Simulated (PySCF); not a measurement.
# BkH₅: structure of the quintet

Where does quintet BkH₅ go from a trigonal bipyramidal start, is the end point a minimum, and what are its modes, charges and moments?

Method: B3LYP, basis Bk Stuttgart RSC 1997 with ECP60, H def2-SVP, scalar-relativistic core potentials, no spin–orbit coupling, density fitting; program: PySCF 2.14.0.

## 1. The system as given

6 atoms, charge 0, spin multiplicity 5.

Bond lengths: Bk1–H2 2.000 Å, Bk1–H3 2.000 Å, Bk1–H4 2.000 Å, Bk1–H5 2.000 Å, Bk1–H6 2.000 Å. Angles: H2–Bk1–H3 180.0°, H2–Bk1–H4 90.0°, H2–Bk1–H5 90.0°, H2–Bk1–H6 90.0°, H3–Bk1–H4 90.0°, H3–Bk1–H5 90.0°, H3–Bk1–H6 90.0°, H4–Bk1–H5 120.0°, H4–Bk1–H6 120.0°, H5–Bk1–H6 120.0°.

```xyz
6
charge 0 multiplicity 5
Bk    0.0000    0.0000    0.0000
H     0.0000    0.0000    2.0000
H     0.0000    0.0000   -2.0000
H     2.0000    0.0000    0.0000
H    -1.0000    1.7321    0.0000
H    -1.0000   -1.7321    0.0000
```

## 2. Trigonal bipyramidal start, quintet: relaxation

One driver script runs all steps and calls PySCF; scf.py shows how it sets up the SCF of each step. The optimiser is the driver's own. Before each start the driver seeks the lowest SCF state from one or more starting densities and follows internal instabilities, so scf.py alone need not reach the same state.

The program finds D3h symmetry in the start, which this walk keeps. Threshold on the gradient: 0.0003 Eh/bohr, with a further test on the energy change.

File scf.py:

```python
from pyscf import gto, scf, dft
mol = gto.M(atom='''
Bk    -0.000000     0.000000    -0.000000
H      0.000000     0.000000     2.000000
H     -0.000000    -0.000000    -2.000000
H      2.000028    -0.000025    -0.000000
H     -0.999993     1.732088    -0.000000
H     -1.000036    -1.732063     0.000000''',
    basis={'Bk': 'Stuttgart RSC 1997', 'H': 'def2-SVP'},
    ecp={'Bk': 'Stuttgart RSC 1997'},
    charge=0, spin=4)
mf = dft.UKS(mol, xc='B3LYP')
mf.grids.atom_grid = (50, 194)
aux = {'Bk': 'AutoAux', 'H': 'def2-universal-JKFIT'}  # AutoAux: made from the orbital basis
mf = mf.density_fit(auxbasis=aux)
mf.kernel()
```

The optimiser's trace:

| step | energy (Eh) | change (kJ/mol) | largest symmetric gradient (Eh/bohr) |
| --- | --- | --- | --- |
| 0 | -687.548599 | 0.00 | 0.01092 |
| 1 | -687.550442 | -4.84 | 0.00642 |
| 2 | -687.551527 | -7.69 | 0.00077 |
| 3 | -687.551548 | -7.74 | 0.00021 |
| 4 | -687.551548 | -7.74 | 0.00013 |

The walk needed 24 s of wall time on 8 threads, shared host.

Geometry (Å) and forces (eV/Å) at some steps, with the part that breaks the symmetry left in:

```
step 0
Bk   0.000   0.000   0.000   0.572  -0.005   0.000
H    0.000   0.000   2.000   0.004   0.000   0.191
H    0.000   0.000  -2.000   0.004   0.000  -0.191
H    2.000   0.000   0.000   0.785  -0.002   0.000
H   -1.000   1.732   0.000  -0.687   0.129   0.000
H   -1.000  -1.732   0.000  -0.677  -0.123   0.000
step 1
Bk   0.000   0.000   0.000   0.488  -0.005   0.000
H    0.000   0.000   2.012   0.002   0.000   0.127
H    0.000   0.000  -2.012   0.002   0.000  -0.127
H    2.035   0.000   0.000   0.561  -0.002   0.000
H   -1.017   1.762   0.000  -0.531  -0.053   0.000
H   -1.017  -1.762   0.000  -0.522   0.059   0.000
step 2
Bk   0.000   0.000   0.000   0.385  -0.006   0.000
H    0.000   0.000   2.031   0.000   0.000   0.029
H    0.000   0.000  -2.031   0.000   0.000  -0.029
H    2.084   0.000   0.000   0.278  -0.002   0.000
H   -1.042   1.805   0.000  -0.336  -0.280   0.000
H   -1.042  -1.805   0.000  -0.328   0.287   0.000
step 4
Bk   0.000   0.000   0.000   0.370  -0.006   0.000
H    0.000   0.000   2.035   0.000   0.000   0.006
H    0.000   0.000  -2.035   0.000   0.000  -0.006
H    2.091   0.000   0.000   0.237  -0.002   0.000
H   -1.046   1.811   0.000  -0.308  -0.313   0.000
H   -1.046  -1.811   0.000  -0.299   0.319   0.000
```

End point (D3h, 4 steps, 7.7 kJ/mol gained): Bk–H 2.035 Å (×2), Bk–H 2.091 Å (×3); H–Bk–H 90.0° (×6), H–Bk–H 120.0° (×3), H–Bk–H 180.0°. A gradient of 0.0072 Eh/bohr that breaks the symmetry is left: this electronic state wants a lower symmetry.

## 3. Releasing the symmetry

The geometry is nudged along the force that breaks the symmetry.

The program finds Cs symmetry in the start, which may break.

scf.py: that of step 2 with these lines changed.

```diff
@@ -3,6 +3,6 @@
-Bk    -0.000000     0.000000    -0.000000
-H      0.000000     0.000000     2.000000
-H     -0.000000    -0.000000    -2.000000
-H      2.000028    -0.000025    -0.000000
-H     -0.999993     1.732088    -0.000000
-H     -1.000036    -1.732063     0.000000''',
+Bk     0.000690    -0.000011    -0.000000
+H     -0.028076     0.000451     2.035822
+H     -0.028078     0.000458    -2.035822
+H      2.081833     0.000267    -0.000001
+H     -1.097755     1.787393     0.000003
+H     -1.097147    -1.785990    -0.000003''',
```

The optimiser's trace:

```
step  energy (Eh)  change (kJ/mol)  largest gradient (Eh/bohr)
   0  -687.553039             0.00                     0.00672
   1  -687.556962           -10.30                     0.00663
   2  -687.558798           -15.12                     0.00939
   3  -687.559445           -16.82                     0.00679
   4  -687.559707           -17.51                     0.00100
   5  -687.559749           -17.62                     0.00089
   6  -687.559835           -17.84                     0.00136
   7  -687.560037           -18.37                     0.00211
   8  -687.560496           -19.58                     0.00326
   9  -687.561436           -22.05                     0.00478
  10  -687.562945           -26.01                     0.00598
  11  -687.564549           -30.22                     0.00596
  12  -687.566600           -35.60                     0.00849
  13  -687.567317           -37.49                     0.00741
  14  -687.568525           -40.66                     0.00389
  15  -687.568760           -41.28                     0.00367
  16  -687.568808           -41.40                     0.00138
  17  -687.568822           -41.44                     0.00041
  18  -687.568829           -41.46                     0.00022
  19  -687.568829           -41.46                     0.00003
```

The walk took 2.2 min.

End point (C4v, 19 steps, 41.5 kJ/mol gained): Bk–H 1.953 Å, Bk–H 2.051 Å (×4); H–Bk–H 89.8° (×4), H–Bk–H 93.6° (×4), H–Bk–H 172.8° (×2).

## 4. Frequencies

The point is checked on the finer grid, and tightened if its gradient asks for it. The Hessian and the dipole derivatives come from central differences of analytic gradients, with steps of 0.01 bohr.

scf.py: that of step 3 with these lines changed.

```diff
@@ -3,6 +3,6 @@
-Bk     0.000690    -0.000011    -0.000000
-H     -0.028076     0.000451     2.035822
-H     -0.028078     0.000458    -2.035822
-H      2.081833     0.000267    -0.000001
-H     -1.097755     1.787393     0.000003
-H     -1.097147    -1.785990    -0.000003''',
+Bk     0.002739     0.005039    -0.000000
+H      0.064624     0.118874     2.046964
+H      0.064592     0.118866    -2.046965
+H      1.863091    -0.858638    -0.000013
+H     -1.733876     1.096378     0.000011
+H     -0.929873    -1.710843     0.000010''',
@@ -13 +13 @@
-mf.grids.atom_grid = (50, 194)
+mf.grids.atom_grid = (75, 302)
```

The driver hands on the density of the step before, so the log starts near convergence.

SCF at the final geometry:

```text
init E= -687.568825372363
[... the frontier-level lines of each cycle are left out ...]
cycle= 1 E= -687.568825372385  delta_E= -2.18e-11  |g|= 3.86e-06  |ddm|= 1.53e-05
Extra cycle  E= -687.568825372393  delta_E= -7.73e-12  |g|= 8.32e-06  |ddm|= 2.69e-05
converged SCF energy = -687.568825372393  <S^2> = 7.6586692  2S+1 = 5.6244712
```

The whole step took 87 s.

Geometry: C4v; Bk–H 1.953 Å, Bk–H 2.051 Å (×4); H–Bk–H 89.8° (×4), H–Bk–H 93.6° (×4), H–Bk–H 172.8° (×2).

Modes, for the most abundant isotopes:

```tsv
symmetry	ω (cm⁻¹)	IR (km/mol)	type
e	413	32.2	bend
b2	416	0.0	bend
b1	424	0.0	bend
a1	466	77.4	bend
e	480	1.9	bend
e	1035	366	stretch
b1	1075	0.0	stretch
a1	1092	11.1	stretch
a1	1519	514	stretch
```

Every mode is real; the point is a minimum.

Properties at this point:

```yaml
Dipole_moment: 3.32 D
Highest_occupied_level: -6.71 eV
Lowest_empty_level: -4.59 eV
Rotational_constants: 1.365, 1.365, 0.998 cm⁻¹
Zero-point_energy: 52.9 kJ/mol
Principal_polarisabilities: 53.6, 112.9, 113.0 bohr³
Principal_traceless_quadrupole_moments_about_the_centre_of_mass: -0.13, -0.12, 0.25 D Å
Entropy_at_298.15_K_and_1_bar_electronic_part_spin_only: 286.3 J/(mol K)
Heat_capacity_Cp_at_298.15_K: 79.2 J/(mol K)
Enthalpy_at_298.15_K_above_0_K: 15.23 kJ/mol
Rotational_symmetry_number: 4
Spin_squared_⟨S²⟩: 7.659
```

Populations by atom (charges in e):

```
    atom  Mulliken  Löwdin  polar tensor  spin (Mulliken)  Mayer order to Bk1
     Bk1      0.78    0.21          0.25             6.09                   –
H2,3,4,5     -0.12   -0.01          0.03            -0.51                0.56
      H6     -0.30   -0.15         -0.36            -0.03                0.90
```

Outer orbital energies (eV). α occupied: -10.31, -10.18, -10.13, -10.13, -9.34, -8.48, -7.54, -6.71; empty: -4.59, -4.58, -1.28, -1.10. β occupied: -25.25, -24.99, -10.15, -9.35, -8.03, -8.03, -6.80, -6.72; empty: -2.46, -2.44, -2.44, -1.99.

Mulliken populations on Bk1 (outside its core potential): s 4.77, p 12.03, d 11.28, f 8.15.

## 5. Summary of results

```
                                          quantity                                                                                      value
                                           minimum                                                              broken-symmetry (Ms = 2), C4v
                                          geometry  Bk–H 1.953 Å, Bk–H 2.051 Å (×4); H–Bk–H 89.8° (×4), H–Bk–H 93.6° (×4), H–Bk–H 172.8° (×2)
                                wavenumbers (cm⁻¹)  413 (e), 416 (b2), 424 (b1), 466 (a1), 480 (e), 1035 (e), 1075 (b1), 1092 (a1), 1519 (a1)
                                     dipole moment                                                                                     3.32 D
highest occupied, lowest empty level (either spin)                                                                            -6.71, -4.59 eV
                        polar-tensor charge of Bk1                                                                                    +0.25 e
                                 zero-point energy                                                                                52.9 kJ/mol
                               entropy at 298.15 K                                                                            286.3 J/(mol K)
                                              ⟨S²⟩                                                                                      7.659
```

In words: From D3h at the start the molecule goes to a C4v minimum. The determinant is spin-contaminated (⟨S²⟩ = 7.66 against 6.00), so it is no pure spin state. The strongest infrared band lies at 1519 cm⁻¹ (a1, stretch). Only this shape and spin were tried, so other structures or states may lie lower. The determinant is spin-contaminated (⟨S²⟩ = 7.66, pure value 6.00). One determinant may miss the lowest occupation of an open d or f shell. A two-component treatment could change these values noticeably.

The search up to here took 5.2 min.
